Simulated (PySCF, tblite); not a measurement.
**C₆H₇B: geometry, infrared bands and NMR shifts**

Aim: predict the infrared bands and NMR shifts of C₆H₇B (`B[C@]12C=C[C@H]1C=C2`).

The runs use tblite 0.8.0 and PySCF 2.14.0, with density-fitted response routines of our own; the level of theory stands in each step. All values are computed, except where a source is named. Atoms count from 0, in the outputs and in this text.

### Step 1. The molecule as given

14 atoms, charge 0, multiplicity 1; geometry from: force field or distance geometry start.

Bonds of the start (Å): B0–C1 1.59, C1–C2 1.51, C2–C3 1.38, C3–C4 1.50, C4–C5 1.50, C5–C6 1.39, C4–C1 1.38, C6–C1 1.50, B0–H7 1.18, B0–H8 1.18, C2–H9 1.08, C3–H10 1.09, C4–H11 1.11, C5–H12 1.09, C6–H13 1.08.

### Step 2. Optimising the geometry with GFN2-xTB

Job settings and geometry (Å):

```
{"job": {"kind": "relax", "xc": "GFN2-xTB", "basis": "xTB"}, "charge": 0, "multiplicity": 1}
B     -1.858000     0.259300    -0.447700
C     -0.301200    -0.017400    -0.318700
C      0.169800    -1.447700    -0.436400
C      0.742700    -1.349600     0.811200
C      0.259300     0.059700     0.938700
C      1.217900     1.104400     0.435800
C      0.643000     1.031300    -0.826600
H     -2.412300    -0.101600    -1.419700
H     -2.317900     1.204800     0.096500
H      0.088000    -2.210500    -1.200900
H      1.315600    -2.028800     1.448000
H     -0.401100     0.319400     1.793900
H      2.033200     1.671000     0.887300
H      0.820400     1.505200    -1.783600
```

Command:

```console
$ OMP_NUM_THREADS=1 python probes_run.py task.json out
```

One launch serves the whole session: the jobs run in the order shown.

The log of the run:

```text
step      E/eV     max force
  0    -475.55081    7.653
  1    -476.27704    1.738
  2    -476.38376    1.251
  3    -476.45072    0.953
  4    -476.51317    0.801
  5    -476.55997    0.557
  6    -476.57256    0.385
  7    -476.58143    0.361
  8    -476.58863    0.312
  9    -476.59532    0.254
 10    -476.60148    0.195
 11    -476.60524    0.207
 12    -476.60829    0.138
 13    -476.61031    0.113
 14    -476.61209    0.111
 15    -476.61403    0.147
 16    -476.61621    0.162
 17    -476.61815    0.120
 18    -476.61963    0.093
 19    -476.62076    0.090
 20    -476.62176    0.085
 21    -476.62276    0.095
 22    -476.62373    0.086
 23    -476.62451    0.087
 24    -476.62503    0.053
 25    -476.62542    0.051
 26    -476.62584    0.054
 27    -476.62638    0.091
 28    -476.62695    0.084
 29    -476.62742    0.055
 30    -476.62777    0.062
 31    -476.62809    0.061
 32    -476.62845    0.078
 33    -476.62878    0.058
 34    -476.62904    0.036
 35    -476.62922    0.032
 36    -476.62938    0.037
 37    -476.62951    0.032
 38    -476.62963    0.026
 39    -476.62973    0.026
 40    -476.62984    0.028
 41    -476.62997    0.034
 42    -476.63015    0.044
 43    -476.63045    0.061
 44    -476.63099    0.083
 45    -476.63186    0.105
 46    -476.63295    0.103
 47    -476.63400    0.080
 48    -476.63473    0.073
 49    -476.63533    0.092
 50    -476.63609    0.124
 51    -476.63732    0.093
 52    -476.63992    0.075
 53    -476.64088    0.075
 54    -476.64221    0.077
 55    -476.64328    0.099
 56    -476.63199    0.534
 57    -476.64463    0.093
 58    -476.64550    0.087
 59    -476.64752    0.281
 60    -476.64947    0.089
 61    -476.65057    0.088
 62    -476.65397    0.179
 63    -476.65501    0.052
 64    -476.65558    0.051
 65    -476.65626    0.074
 66    -476.65653    0.060
 67    -476.65734    0.081
 68    -476.65818    0.088
 69    -476.65934    0.082
 70    -476.66027    0.067
 71    -476.66093    0.070
 72    -476.66139    0.065
 73    -476.66176    0.080
 74    -476.66226    0.071
 75    -476.66283    0.041
 76    -476.66305    0.036
 77    -476.66321    0.034
 78    -476.66338    0.032
 79    -476.66355    0.026
 80    -476.66367    0.021
 81    -476.66373    0.017
 82    -476.66378    0.019
 83    -476.66382    0.020
 84    -476.66386    0.019
 85    -476.66391    0.014
 86    -476.66394    0.012
 87    -476.66396    0.009
```

Relaxation path: (not every step is listed)

```
step  energy from step 0 (eV)  largest force (eV/Å)
   0                   0.0000                7.6533
   1                  -0.7262                1.7383
   2                  -0.8329                1.2511
   3                  -0.8999                0.9534
   4                  -0.9624                0.8011
   5                  -1.0092                0.5570
   6                  -1.0217                0.3854
   7                  -1.0306                0.3610
   8                  -1.0378                0.3121
  15                  -1.0632                0.1471
  22                  -1.0729                0.0859
  29                  -1.0766                0.0550
  36                  -1.0786                0.0368
  43                  -1.0796                0.0605
  50                  -1.0853                0.1241
  57                  -1.0938                0.0929
  64                  -1.1048                0.0510
  71                  -1.1101                0.0697
  78                  -1.1126                0.0318
  82                  -1.1130                0.0189
  83                  -1.1130                0.0197
  84                  -1.1130                0.0185
  85                  -1.1131                0.0136
  86                  -1.1131                0.0121
  87                  -1.1131                0.0094
```

Distances of close pairs at the start and the end, largest changes first:

```
  bond  before (Å)  after (Å)  change (Å)
 C1–C4       1.379      1.600      +0.221
 C5–C6       1.389      1.327      -0.062
 C2–C3       1.376      1.327      -0.049
 B0–C1       1.586      1.543      -0.044
C4–H11       1.111      1.085      -0.027
C3–H10       1.093      1.074      -0.019
C5–H12       1.091      1.074      -0.017
 C1–C6       1.500      1.516      +0.016
```

The end geometry stands in the next job.

### Step 3. Infrared spectrum with GFN2-xTB

Job settings and geometry (Å):

```
{"job": {"kind": "ir", "xc": "GFN2-xTB", "basis": "xTB"}, "charge": 0, "multiplicity": 1}
B     -1.857542     0.331655    -0.561950
C     -0.347625     0.028316    -0.474510
C      0.207964    -1.381423    -0.525555
C      0.675896    -1.372888     0.716448
C      0.255276     0.042895     1.007832
C      1.188809     1.100692     0.483281
C      0.717413     1.069587    -0.757051
H     -2.630982    -0.541294    -0.471134
H     -2.224531     1.437655    -0.661469
H      0.209500    -2.091102    -1.330887
H      1.197551    -2.075408     1.339830
H     -0.329353     0.247791     1.898131
H      1.967176     1.639545     0.990858
H      0.969768     1.563507    -1.675989
```

The log of the run:

```text
mode    cm-1     km/mol
  1     155.0      0.42
  2     157.2      0.38
  3     239.0      0.36
  4     373.8      0.04
  5     376.9      0.47
  6     496.8      3.97
  7     703.4      3.04
  8     739.3      2.99
  9     777.9     24.07
 10     804.5     43.18
 11     809.8      2.21
 12     813.9     90.41
 13     831.1      2.43
 14     847.1     21.14
 15     865.0     18.96
 16     943.8     47.64
 17     977.4      2.99
 18    1027.8      0.08
 19    1046.0      0.03
 20    1062.8      2.26
 21    1076.8      0.66
 22    1122.0      8.54
 23    1158.8      9.86
 24    1168.1     14.16
 25    1205.8     41.10
 26    1227.4      0.04
 27    1288.4     73.70
 28    1634.7     10.76
 29    1655.7      1.59
 30    2636.8    123.39
 31    2671.0    133.49
 32    3014.8     53.05
 33    3114.8     19.37
 34    3117.1     51.05
 35    3137.4     80.03
 36    3140.3     38.12
```

Which atoms move in the most intense modes:

```
cm⁻¹  km/mol                        atoms
 814    90.4    H7 25 %, H8 25 %, B0 22 %
 944    47.6    C1 45 %, C6 16 %, C2 16 %
1288    73.7             C1 54 %, B0 17 %
2637   123.4             H7 52 %, H8 44 %
2671   133.5    H8 48 %, H7 41 %, B0 11 %
3015    53.0                     H11 93 %
3117    51.0           H12 61 %, H13 20 %
3137    80.0  H9 48 %, H13 23 %, H10 12 %
```

### Step 4. Nuclear shieldings: PBE0/pcSseg-1

Settings changed since step 3:

```diff
@@ -1,2 +1,2 @@
-{"job": {"kind": "ir", "xc": "GFN2-xTB", "basis": "xTB"}, "charge": 0, "multiplicity": 1}
+{"job": {"kind": "nmr", "xc": "PBE0", "basis": "pcSseg-1"}, "charge": 0, "multiplicity": 1}
 B     -1.857542     0.331655    -0.561950
```

Level: GIAO PBE0/pcSseg-1 NMR shielding, non-relativistic, gas phase.

The log of the run:

```text
coarse grid: 11944 points
cycle   1  E = -257.1188020262  dE =  1.215e+00  |g| = 3.376e-01  |ddm| = 3.462e+00
cycle   2  E = -257.1197000259  dE = -8.980e-04  |g| = 3.532e-01  |ddm| = 8.088e-01
cycle   3  E = -257.1511949848  dE = -3.149e-02  |g| = 6.614e-02  |ddm| = 4.337e-01
cycle   4  E = -257.1519486602  dE = -7.537e-04  |g| = 3.439e-02  |ddm| = 8.420e-02
cycle   5  E = -257.1521881855  dE = -2.395e-04  |g| = 1.483e-02  |ddm| = 3.862e-02
cycle   6  E = -257.1522450258  dE = -5.684e-05  |g| = 2.712e-03  |ddm| = 1.456e-02
cycle   7  E = -257.1522466875  dE = -1.662e-06  |g| = 6.656e-04  |ddm| = 2.742e-03
final grid: 116064 points
cycle   8  E = -257.1952009553  dE = -3.590e-05  |g| = 7.373e-03  |ddm| = 4.150e-02
cycle   9  E = -257.1951940094  dE =  6.946e-06  |g| = 9.268e-03  |ddm| = 1.841e-02
cycle  10  E = -257.1952157285  dE = -2.172e-05  |g| = 8.328e-04  |ddm| = 9.820e-03
cycle  11  E = -257.1952158901  dE = -1.615e-07  |g| = 2.025e-04  |ddm| = 7.850e-04
cycle  12  E = -257.1952158972  dE = -7.174e-09  |g| = 9.939e-05  |ddm| = 2.120e-04
cycle  13  E = -257.1952158995  dE = -2.236e-09  |g| = 3.841e-05  |ddm| = 1.164e-04
cycle  14  E = -257.1952158998  dE = -3.696e-10  |g| = 7.218e-06  |ddm| = 4.026e-05
converged SCF energy = -257.1952158998

GIAO shielding tensors (ppm)
atom      isotropic    diamagn.    paramagn.     s11        s22        s33       span
  0 B       18.517     189.895    -171.378    -48.540    -26.919    131.011    179.551
  1 C      116.460     251.267    -134.807    101.894    106.738    140.748     38.854
  2 C       22.850     251.174    -228.324    -96.387      1.756    163.182    259.568
  3 C       35.976     252.694    -216.719    -77.166     24.937    160.156    237.322
  4 C      131.633     249.147    -117.515     96.303    143.305    155.290     58.986
  5 C       36.022     252.687    -216.666    -77.025     24.910    160.179    237.204
  6 C       22.939     251.143    -228.204    -96.152      1.808    163.160    259.312
  7 H       24.222      29.372      -5.149     17.072     27.243     28.352     11.280
  8 H       24.220      29.374      -5.155     17.077     27.233     28.349     11.272
  9 H       24.018      31.358      -7.340     21.464     24.629     25.960      4.496
 10 H       24.712      31.404      -6.692     23.122     25.072     25.941      2.819
 11 H       27.553      30.647      -3.095     26.366     26.471     29.821      3.455
 12 H       24.716      31.407      -6.691     23.134     25.080     25.934      2.799
 13 H       24.023      31.354      -7.331     21.475     24.627     25.966      4.491
```

Run time: 42 s. Hardware: 1 thread of Intel Xeon at 2.50GHz, shared host; peak memory 0.72 GiB.

The references, computed at this level on geometries of the same kind, shield at (ppm): ¹H TMS 31.72, ¹³C TMS 186.9, ¹¹B BF3·OEt2 100.1. Their shielding less the atom's gives the shift. The references are single molecules in the gas phase. Atoms listed in one row are averaged.

```
   atoms                                       environment  σ (ppm)  δ (ppm)  δ scaled to CDCl3
  C2, C6                                         alkene CH     22.9    164.0              158.2
  C3, C5                                         alkene CH     36.0    150.9              145.4
      C1  allylic fully substituted sp3 carbon bonded to B    116.5     70.5               66.9
      C4                                    allylic sp3 CH    131.6     55.3               52.1
 H9, H13                          hydrogen on an alkene CH    24.02     7.70               7.36
  H7, H8                   hydrogen on a boron bonded to C    24.22     7.50                  –
H10, H12                          hydrogen on an alkene CH    24.71     7.00               6.71
     H11                     hydrogen on an allylic sp3 CH    27.55     4.16               4.03
      B0                            boron bonded to C, 2 H     18.5     81.6                  –
```

The scaled column applies a straight-line fit of computed shieldings to shifts measured in CDCl3 (root-mean-square error 0.16 ppm for H, 1.9 ppm for C).

Charges from the same density, by scheme (e):

```
 atoms  Mulliken    IAO  Hirshfeld  ESP fit
    B0      0.31   0.04       0.14     0.28
    C1     -0.48  -0.11      -0.06     0.13
C2, C6      0.01  -0.14      -0.04    -0.24
C3, C5     -0.04  -0.16      -0.05    -0.28
    C4     -0.17  -0.09      -0.01     0.17
```

Mayer bond orders: B0–C1 0.94, C1–C2 0.99, C2–C3 1.80, C3–C4 0.99, C4–C5 0.99, C5–C6 1.80, C4–C1 0.92, C6–C1 0.99.

Ring of atoms C1, C2, C3, C4: NICS(0) -0.7, NICS(1) -1.5, NICS(1)zz -1.7 ppm (means of both faces).

Ring of atoms C1, C4, C5, C6: NICS(0) -0.7, NICS(1) -1.5, NICS(1)zz -1.7 ppm (means of both faces).

### Step 5. What came out

```
                                                               quantity                         value
                              strongest single infrared mode (GFN2-xTB)         2671 cm⁻¹, 133 km/mol
                                           zero-point energy (GFN2-xTB)                 66.4 kcal/mol
¹³C shifts against TMS (PBE0/pcSseg-1, means over atoms taken as alike)  164.0, 150.9, 70.5, 55.3 ppm
 ¹H shifts against TMS (PBE0/pcSseg-1, means over atoms taken as alike)    7.70, 7.50, 7.00, 4.16 ppm
                            ¹¹B shifts against BF3·OEt2 (PBE0/pcSseg-1)                      81.6 ppm
```

**Reading.** The optimisation took 87 steps and gained 1.113 eV; among the close pairs (by a distance rule), C1–C4 changed most, from 1.379 to 1.600 Å. No mode is imaginary among the 36: a minimum at this level. The strongest single mode, at 2671 cm⁻¹, moves mainly H8 and H7. GFN2-xTB is a fitted tight-binding method: band positions and strengths are rough. Its intensities can rank the bands wrongly. At PBE0/pcSseg-1: Shielding is most anisotropic at C2, C6 (span 259 ppm, paramagnetic term -228 ppm).
